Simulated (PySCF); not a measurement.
# CdCl2: changing the method

What do other methods print for CdCl2?

Method: method and basis as typed in the scripts; program: PySCF 2.14.0.

### 1 The system as given

CdCl2: 3 atoms, charge 0, spin multiplicity 1.

Bond lengths: Cd1–Cl2 2.265 Å, Cd1–Cl3 2.265 Å. Angles: Cl2–Cd1–Cl3 180.0°.

### 2 Base script

Input file input.py:

```python
from pyscf import gto, scf, mp

mol = gto.M(
    atom='Cd 0 0 0; Cl 2.265 0 0; Cl -2.265 0 0',
    basis='sto-3g',
    charge=0,
    spin=0,
    symmetry=True,
    verbose=4,
)
mf = scf.RHF(mol)
mf.kernel()
mp.MP2(mf, frozen=24).kernel()
mf.dip_moment()
print('orbital energies (hartree):', mf.mo_energy[..., max(0, mol.nelec[1]-3):mol.nelec[0]+3].round(4))
```

Started as:

```sh
> OMP_NUM_THREADS=1 python input.py
```

### 3 O3lyp (RKS)

Run 1 changes functional: none (Hartree–Fock) → o3lyp; SCF type: RHF → RKS; step after the SCF: mp2 → analyze.

Input file input.py:

```python
from pyscf import gto, dft

mol = gto.M(
    atom='Cd 0 0 0; Cl 2.265 0 0; Cl -2.265 0 0',
    basis='sto-3g',
    charge=0,
    spin=0,
    symmetry=True,
    verbose=4,
)
mf = dft.RKS(mol, xc='o3lyp')
mf.kernel()
mf.analyze()
print('orbital energies (hartree):', mf.mo_energy[..., max(0, mol.nelec[1]-3):mol.nelec[0]+3].round(4))
```

### 4 Slater, (RKS)

Run 2 changes functional: none (Hartree–Fock) → slater,; SCF type: RHF → RKS; step after the SCF: mp2 → analyze.

Input file input.py:

```python
from pyscf import gto, dft

mol = gto.M(
    atom='Cd 0 0 0; Cl 2.265 0 0; Cl -2.265 0 0',
    basis='sto-3g',
    charge=0,
    spin=0,
    symmetry=True,
    verbose=4,
)
mf = dft.RKS(mol, xc='slater,')
mf.kernel()
mf.analyze()
print('orbital energies (hartree):', mf.mo_energy[..., max(0, mol.nelec[1]-3):mol.nelec[0]+3].round(4))
```

What does the calculation give? Wanted: for each run, E(SCF); from base; gap; SCF dipole; after the SCF.

**Answer**, as computed:

| run | E(SCF) (hartree) | from base (eV) | cycles | gap (eV) | SCF dipole (D) | after the SCF |
| --- | --- | --- | --- | --- | --- | --- |
| base | -6320.958649 | 0 | 8 | 15.76 | 0.00 | MP2 correlation -0.647 eV, core frozen |
| o3lyp (RKS) | -6325.568724 | not comparable | 7 | 6.89 | 0.00 | n/a |
| slater, (RKS) (poor choice) | -6308.284485 | not comparable | 7 | 4.82 | 0.00 | n/a |

Total energies of different functionals can't be compared with each other; differences within one functional can. Rows marked «poor choice» come from settings spoiled on purpose.

Timing: 3 timed runs behind this (inputs of 3 atoms) needed 1.9 to 4.7 s of wall time each, on one thread of Arm Neoverse N1. The hosts were shared with other jobs.
